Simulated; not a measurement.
# CmBi (rocksalt): response to moved atoms and strain

How does CmBi (rocksalt) push back when it is distorted? Each run changes the relaxed cell in one way.

Program: an electronic-structure code. Level of theory: DFT r²SCAN, scalar-relativistic, plane waves, PAW. These are calculated values, not measurements.

3 further runs of the same task are left out: 1 that didn't finish, 2 set aside as unsound or not needed.

**1. The starting structure**

Symmetry: Fm-3m, No. 225, cubic system. The conventional cell has a = 6.446 Å, b = 6.446 Å, c = 6.446 Å, α = 90.00°, β = 90.00°, γ = 90.00°. Around Cm (site symmetry m-3m) lie 6 Bi at 3.22 Å. Bi (site symmetry m-3m) is surrounded by 6 Cm at 3.22 Å.

Coordinates:

```
CELL_PARAMETERS angstrom
0.00000 3.22292 3.22292
3.22292 0.00000 3.22292
3.22292 3.22292 0.00000
ATOMIC_POSITIONS crystal
Cm 0.50000 0.50000 0.50000
Bi 0.00000 0.00000 0.00000
```

An earlier run at r²SCAN left this cell at 33.477 Å³/atom and 0.00 GPa (10×10×10 mesh).

The changes: atom 1 (Cm) moved 0.02 Å along x; strain e5 = +0.01, atoms carried along; all atoms moved at random (σ = 0.03 Å), cell strained at random (1 %).

**2. Atom 1 (Cm) moved 0.02 Å along x**

File input.yaml:

```yaml
crystal:
  lattice:
    - [0.0, 3.222917702, 3.222917702]
    - [3.222917702, 0.0, 3.222917702]
    - [3.222917702, 3.222917702, 0.0]
  atoms:
    - { symbol: Cm, position: [0.4968972214, 0.5031027786, 0.5031027786], spin: 7.6 }
    - { symbol: Bi, position: [0.0, 0.0, 0.0] }
basis:
  ecutwfc: 500
  ecutrho_ratio: 4
kpoints:
  mp_grid: { grid: [10, 10, 10] }
hamiltonian:
  xc: r2scan
scf:
  occupations: { method: gaussian, width: 0.05 }
output:
  forces: true
  stress: true
  eigenvalues: true
  populations: true
  write_density: true
  write_potential: true
  elf: true
  volumetric_format: npy
magnetization:
  spin_polarized: true
checkpoint:
  read: start.run
  write: ck
  compress: false
  write_wavefunctions: false
  write_every: 100000
```

start.run holds the converged state of the cell before the atoms were moved.

Launch:

```console
dft run input.yaml --threads 2 --pin off --max-ram 2662MiB --backend cpu --events-out ev --progress --plain --runs-dir out
```

Standard output, shortened:

```text
Warning: checkpoint.read: the run can stay near the saved state's solution: 1 site(s) moved relative to the saved geometry (max |Δs| = 3.103e-3 fractional); the SCF starts from the saved state under `checkpoint.density_extrapolation: transplant`, in force with no word given. A run without [...]
Warning: RAYON_NUM_THREADS=2 ignored (pool sized by the plan → 2); use --threads N
Cm: projections on atomic orbitals take those of the free atom [Xe 4f14 5d10] 5f7 6s2 6p6 6d1 7s2, of charge +0.00 (hamiltonian.pseudopotentials.projection_atoms); the dataset's partial waves leave at most 1.5e-4 of an orbital's norm unspanned inside its sphere
[...]
Pseudopotentials: kind: paw
Pseudopotential: Cm, paw, valence charge 18, recommended cutoff 500 eV (meta_gga), Cm.paw
Pseudopotential: Bi, paw, valence charge 15, recommended cutoff 500 eV (meta_gga), Bi.paw
Functional definition: r2SCAN
[...]
Crystal: 2 atoms, lattice volume = 66.954 Å³
Basis set: ecut = 500 eV, 1687 PW (Γ), exchange–correlation on 144×144×144 points (64 copies of the dense FFT grid, shifted against one another)
Bands: 25, of which v1, the nominal top of the filled ones, is band 17 counted from 1 (16 counted from 0)
Symmetry: 8 space group operations
Space group: I4mm (ITA 107), of the structure as read, at distance tolerance 4.1e-5 Å
Magnetic group: BNS 107.227 (UNI 887), of the structure as read, at distance tolerance 4.1e-5 Å
k-points: 102 of 1000 (time reversal used)
[...]
Starting moments: Σ|m| = 7.6 μB on 1 of 2 sites; this step starts from the density that it was given
[...]
SCF iter   1: F=—  HF=-28612.345088 eV  |F-HF|=—  |Δ(HF+E_count)|=         —  Δρ=5.33e-3 (↑4.98e-3 ↓5.33e-3)  dr2=4.68e-4  dr2_τ=2.36e-3  dr2_m=1.62e-2  M=7.000 μB ∫|m|=7.251 μB  β_m=1.20  ethr=1.54e-6  ⟨swp⟩=3.2  Hψ=34331  notcnv=0
[...]
SCF iter   7: F=-28612.381357 eV  HF=-28612.381357 eV  |F-HF|=5.11e-9  |Δ(HF+E_count)|=   2.43e-7  Δρ=3.10e-6 (↑2.90e-6 ↓3.10e-6)  dr2=1.21e-8  dr2_τ=1.31e-10  dr2_m=3.50e-10  M=7.000 μB ∫|m|=7.251 μB  ethr=3.03e-10  ⟨swp⟩=10.0  Hψ=32254  notcnv=0
[...]
this state was not tested for a lower state beside it, because the mixer in use, unlike msr1, does not test its closes by its own steps (another_mixer; see scf.mixing.algorithm and scf.lower_state_search)
SCF converged after 7 iterations
Magnetization: 7.0000 μB (20.0000 up, 13.0000 down)
Absolute magnetization: 7.2540 μB (∫|ρ↑−ρ↓|, with the PAW one-centre terms)
Spin contamination: 0.0488 ħ² per cell (⟨S²⟩ above its minimum at these occupations)
Per-site moments (μB) at R_I (Å): [(6.905201061468767, 1.3212035520128558), (-0.10564368592397626, 1.3212035520128558)]
Free energy (F): -28612.381357 eV
[...]
E sigma→0 (E₀):  -28612.381156 eV
Entropy (-TS):   -0.000402 eV (-0.201 meV/atom)
Fermi energy:    12.131119 eV
[...]
--- Forces (eV/Å), atoms counted from 1 ---
  atom   1  Cm    -0.08172478    -0.00000000     0.00000000
  atom   2  Bi     0.08155966     0.00000000     0.00000000
[...]
--- Stress (GPa, compression-positive) ---
        0.023512       0.000000       0.000000
        0.000000      -0.001909      -0.000000
        0.000000      -0.000000      -0.001909
  P = ⅓ Tr σ = 0.0066 GPa (0.066 kbar)
--- Band table (eV; the first three rows and the last of 204) ---
[... band rows left out ...]
[...]
--- Löwdin populations: 2 sites ---
  site symbol       q [e]    m [muB]
     0     Cm     17.6022     7.1886
     1     Bi     15.3587    -0.1965
  spilling = 0.001186 (of n_electrons = 33.000000)
```

Caution: an open 5f shell can settle in several states, and this one may not be the lowest; without spin-orbit coupling the 5f moments are spin alone, and levels and order of states can change in kind.

Run time: 48 s. Hardware: 2 threads of an Arm CPU, shared host; peak memory 0.8 GiB.

Read off: volume 33.477 Å³/atom, pressure 0.01 GPa, no gap, moments in the atoms' spheres Cm 6.91; Bi -0.11 μB.

Forces on the atoms, as numbers:

| atom | x (eV/Å) | y (eV/Å) | z (eV/Å) |
| --- | --- | --- | --- |
| Cm1 | -0.082 | 0.000 | 0.000 |
| Bi2 | 0.082 | 0.000 | 0.000 |

Axes a, b and c in the maps are those of this run's conventional cell (a, b, c = 4.558, 4.558, 6.446 Å).

Density in a lattice plane of the grid's cell (edges 4.56 and 6.45 Å, at 0.000 of the third edge), which holds Cm and Bi.

Ten even steps from ' ' (0.03 e/Å³) to '@' (12.60 e/Å³):
```
++==::                      ::==
::::..                      ..::
                                
                                
                                
                                
                                
--::..                      ..::
##++::..                  ..::++
@@##--..                  ..--##
**++::..                  ..::++
::::..                      ..::
                                
                                
                                
                                
                                
::::..                      ..::
++==::                      ::==
**++--..                  ..--++
```
Columns run along the first of these edges and rows up along the second, over one cell in 16 and 20 even steps from the bottom left corner. Atoms in the plane (fractional): Cm at (0.00, 0.50), Bi at (0.00, 0.00).

ELF in the same plane.

Values, 12 rows by 8 columns:
```
0.19 0.38 0.50 0.46 0.14 0.46 0.50 0.38
0.47 0.50 0.55 0.30 0.09 0.30 0.55 0.50
0.33 0.31 0.24 0.10 0.06 0.10 0.24 0.31
0.48 0.29 0.05 0.06 0.09 0.06 0.05 0.30
0.46 0.60 0.21 0.07 0.14 0.07 0.20 0.60
0.12 0.50 0.36 0.07 0.16 0.07 0.36 0.50
0.50 0.60 0.19 0.07 0.14 0.07 0.19 0.60
0.45 0.26 0.05 0.06 0.09 0.06 0.05 0.26
0.35 0.33 0.25 0.10 0.06 0.10 0.25 0.33
0.47 0.49 0.55 0.30 0.09 0.30 0.55 0.50
0.19 0.38 0.50 0.46 0.14 0.46 0.50 0.38
0.31 0.22 0.46 0.50 0.16 0.50 0.46 0.22
```
Columns run along the first of these edges and rows up along the second, over one cell in 8 and 12 even steps from the bottom left corner. Atoms in the plane (fractional): Cm at (0.00, 0.50), Bi at (0.00, 0.00).

Both are smooth fields of the valence electrons: close to the nuclei they are not physical.

Spin density (up less down) in a lattice plane of the grid's cell (edges 4.56 and 6.45 Å, at 0.000 of the third edge), which holds Cm and Bi.

Ten even steps from ' ' (-0.01 e/Å³) to '@' (9.87 e/Å³):
```
                                
                                
                                
                                
                                
                                
                                
::..                          ..
**==..                      ..==
@@##::                      ::##
**==..                      ..==
....                          ..
                                
                                
                                
                                
                                
                                
                                
                                
```
Columns run along the first of these edges and rows up along the second, over one cell in 16 and 20 even steps from the bottom left corner. Atoms in the plane (fractional): Cm at (0.00, 0.50), Bi at (0.00, 0.00).

Outside the cores ELF peaks at 0.57 beside Bi, off the lines to its neighbours, 1.5 Å from Bi.

**3. Strain e5 = +0.01, atoms carried along**

File input.yaml:

```yaml
crystal:
  lattice:
    - [0.0161145885, 3.222917702, 3.222917702]
    - [3.2390322905, 0.0, 3.2390322905]
    - [3.222917702, 3.222917702, 0.0161145885]
  atoms:
    - { symbol: Cm, position: [0.5, 0.5, 0.5], spin: 7.6 }
    - { symbol: Bi, position: [0.0, 0.0, 0.0] }
basis:
  ecutwfc: 500
  ecutrho_ratio: 4
kpoints:
  mp_grid: { grid: [10, 10, 10] }
hamiltonian:
  xc: r2scan
scf:
  occupations: { method: gaussian, width: 0.05 }
output:
  forces: true
  stress: true
  eigenvalues: true
  populations: true
magnetization:
  spin_polarized: true
```

Launch:

```console
dft run input.yaml --threads 2 --pin off --max-ram 2662MiB --backend cpu --events-out ev --progress --plain --runs-dir out
```

Standard output, shortened:

```text
Warning: RAYON_NUM_THREADS=2 ignored (pool sized by the plan → 2); use --threads N
Cm: projections on atomic orbitals take those of the free atom [Xe 4f14 5d10] 5f7 6s2 6p6 6d1 7s2, of charge +0.00 (hamiltonian.pseudopotentials.projection_atoms); the dataset's partial waves leave at most 1.5e-4 of an orbital's norm unspanned inside its sphere
[...]
[... 4 set-up lines as earlier in the session ...]
[...]
Crystal: 2 atoms, lattice volume = 66.952 Å³
Basis set: ecut = 500 eV, 1695 PW (Γ), exchange–correlation on 144×144×144 points (64 copies of the dense FFT grid, shifted against one another)
Bands: 25, of which v1, the nominal top of the filled ones, is band 17 counted from 1 (16 counted from 0)
[... 1 set-up line as earlier in the session ...]
[...]
Absolute magnetization: 7.2538 μB (∫|ρ↑−ρ↓|, with the PAW one-centre terms)
Spin contamination: 0.0486 ħ² per cell (⟨S²⟩ above its minimum at these occupations)
Per-site moments (μB) at R_I (Å): [(6.910901336831602, 1.3294535520750002), (-0.10659877069622709, 1.3294535520750002)]
Free energy (F): -28612.381722 eV
[...]
E sigma→0 (E₀):  -28612.381516 eV
Entropy (-TS):   -0.000411 eV (-0.206 meV/atom)
Fermi energy:    12.128581 eV
[...]
--- Forces (eV/Å), atoms counted from 1 ---
  atom   1  Cm     0.00000000     0.00000000     0.00000000
  atom   2  Bi     0.00000000     0.00000000     0.00000000
[...]
--- Stress (GPa, compression-positive) ---
        0.002944       0.000000      -0.215043
        0.000000      -0.001897      -0.000000
       -0.215043      -0.000000       0.002944
  P = ⅓ Tr σ = 0.0013 GPa (0.013 kbar)
--- Band table (eV; the first three rows and the last of 342) ---
[... band rows left out ...]
[...]
--- Löwdin populations: 2 sites ---
  site symbol       q [e]    m [muB]
     0     Cm     17.6020     7.1886
     1     Bi     15.3588    -0.1965
  spilling = 0.001187 (of n_electrons = 33.000000)
```

Caution: an open 5f shell can settle in several states, and this one may not be the lowest; without spin-orbit coupling the 5f moments are spin alone, and levels and order of states can change in kind.

It took 62 s on 2 threads of an Arm CPU, shared host; peak memory 0.97 GiB.

Read off: volume 33.476 Å³/atom, pressure 0.00 GPa, a metal on this mesh, moments in the atoms' spheres Cm 6.91; Bi -0.11 μB.

**4. All atoms moved at random (σ = 0.03 Å), cell strained at random (1 %)**

File input.yaml:

```yaml
crystal:
  lattice:
    - [-0.0137484148, 3.2354087799, 3.2950755983]
    - [3.284844014, 0.0301562823, 3.2511709012]
    - [3.2711900881, 3.1778501569, 0.0438102081]
  atoms:
    - { symbol: Cm, position: [0.504222944, 0.5013530879, 0.4936650665], spin: 7.6 }
    - { symbol: Bi, position: [-0.004222944, -0.0013530879, 0.0063349335] }
basis:
  ecutwfc: 500
  ecutrho_ratio: 4
kpoints:
  mp_grid: { grid: [10, 10, 10] }
hamiltonian:
  xc: r2scan
scf:
  occupations: { method: gaussian, width: 0.05 }
output:
  forces: true
  stress: true
  eigenvalues: true
  populations: true
magnetization:
  spin_polarized: true
```

Launch:

```console
dft run input.yaml --threads 2 --pin off --max-ram 2662MiB --backend cpu --events-out ev --progress --plain --runs-dir out
```

Standard output, shortened:

```text
Warning: RAYON_NUM_THREADS=2 ignored (pool sized by the plan → 2); use --threads N
Cm: projections on atomic orbitals take those of the free atom [Xe 4f14 5d10] 5f7 6s2 6p6 6d1 7s2, of charge +0.00 (hamiltonian.pseudopotentials.projection_atoms); the dataset's partial waves leave at most 1.5e-4 of an orbital's norm unspanned inside its sphere
[...]
[... 4 set-up lines as earlier in the session ...]
[...]
Crystal: 2 atoms, lattice volume = 68.157 Å³
Basis set: ecut = 500 eV, 1751 PW (Γ), exchange–correlation on 144×144×144 points (64 copies of the dense FFT grid, shifted against one another)
Bands: 25, of which v1, the nominal top of the filled ones, is band 17 counted from 1 (16 counted from 0)
Symmetry: 1 space group operations
[...]
Absolute magnetization: 7.2529 μB (∫|ρ↑−ρ↓|, with the PAW one-centre terms)
Spin contamination: 0.0467 ħ² per cell (⟨S²⟩ above its minimum at these occupations)
Per-site moments (μB) at R_I (Å): [(6.8996333048121965, 1.3117660187533744), (-0.10292057083716102, 1.3117660187533744)]
Free energy (F): -28612.360543 eV
[...]
E sigma→0 (E₀):  -28612.360345 eV
Entropy (-TS):   -0.000397 eV (-0.198 meV/atom)
Fermi energy:    11.860111 eV
[...]
--- Forces (eV/Å), atoms counted from 1 ---
  atom   1  Cm     0.09800692     0.05409103    -0.12672611
  atom   2  Bi    -0.09800913    -0.05409116     0.12672864
[...]
--- Stress (GPa, compression-positive) ---
       -2.213202       0.170925       0.025365
        0.170925       0.939338      -0.575496
        0.025365      -0.575496      -1.147828
  P = ⅓ Tr σ = -0.8072 GPa (-8.072 kbar)
--- Band table (eV; the first three rows and the last of 1008) ---
[... band rows left out ...]
[...]
--- Löwdin populations: 2 sites ---
  site symbol       q [e]    m [muB]
     0     Cm     17.5784     7.1864
     1     Bi     15.3818    -0.1944
  spilling = 0.001206 (of n_electrons = 33.000000)
```

Caution: an open 5f shell can settle in several states, and this one may not be the lowest; without spin-orbit coupling the 5f moments are spin alone, and levels and order of states can change in kind.

It took 5.5 min on 2 threads of an Arm CPU, shared host; peak memory 2 GiB.

In short: volume 34.079 Å³/atom, pressure -0.81 GPa, a metal on this mesh, moments in the atoms' spheres Cm 6.90; Bi -0.10 μB.

Forces on the atoms, as numbers:

| atom | x (eV/Å) | y (eV/Å) | z (eV/Å) |
| --- | --- | --- | --- |
| Cm1 | 0.098 | 0.054 | -0.127 |
| Bi2 | -0.098 | -0.054 | 0.127 |

**5. Results**

| change | change of free energy (meV/atom) | largest force (eV/Å) | largest change of stress (GPa) |
| --- | --- | --- | --- |
| atom 1 (Cm) moved 0.02 Å along x | 0.41 | 0.082 | 0.02 |
| strain e5 = +0.01, atoms carried along | 0.23 | 0.000 | 0.22 |
| all atoms moved at random (σ = 0.03 Å), cell strained at random (1 %) | 10.81 | 0.169 | 2.21 |

Moving atom 1 by 0.02 Å meets a restoring force of 0.082 eV/Å along the move, a force constant of about 4.1 eV/Å². The strain e5 = +0.01 changes that stress component by -0.22 GPa (compression positive), a ratio of 22 GPa; that is a secant over a finite strain with the atoms carried along, not the elastic constant. No change lowers the energy by more than 0.5 meV/atom; other distortions weren't tried. Spin–orbit coupling is left out, though the cell holds Cm; in elements this heavy it can shift levels and gaps by tenths of an eV.
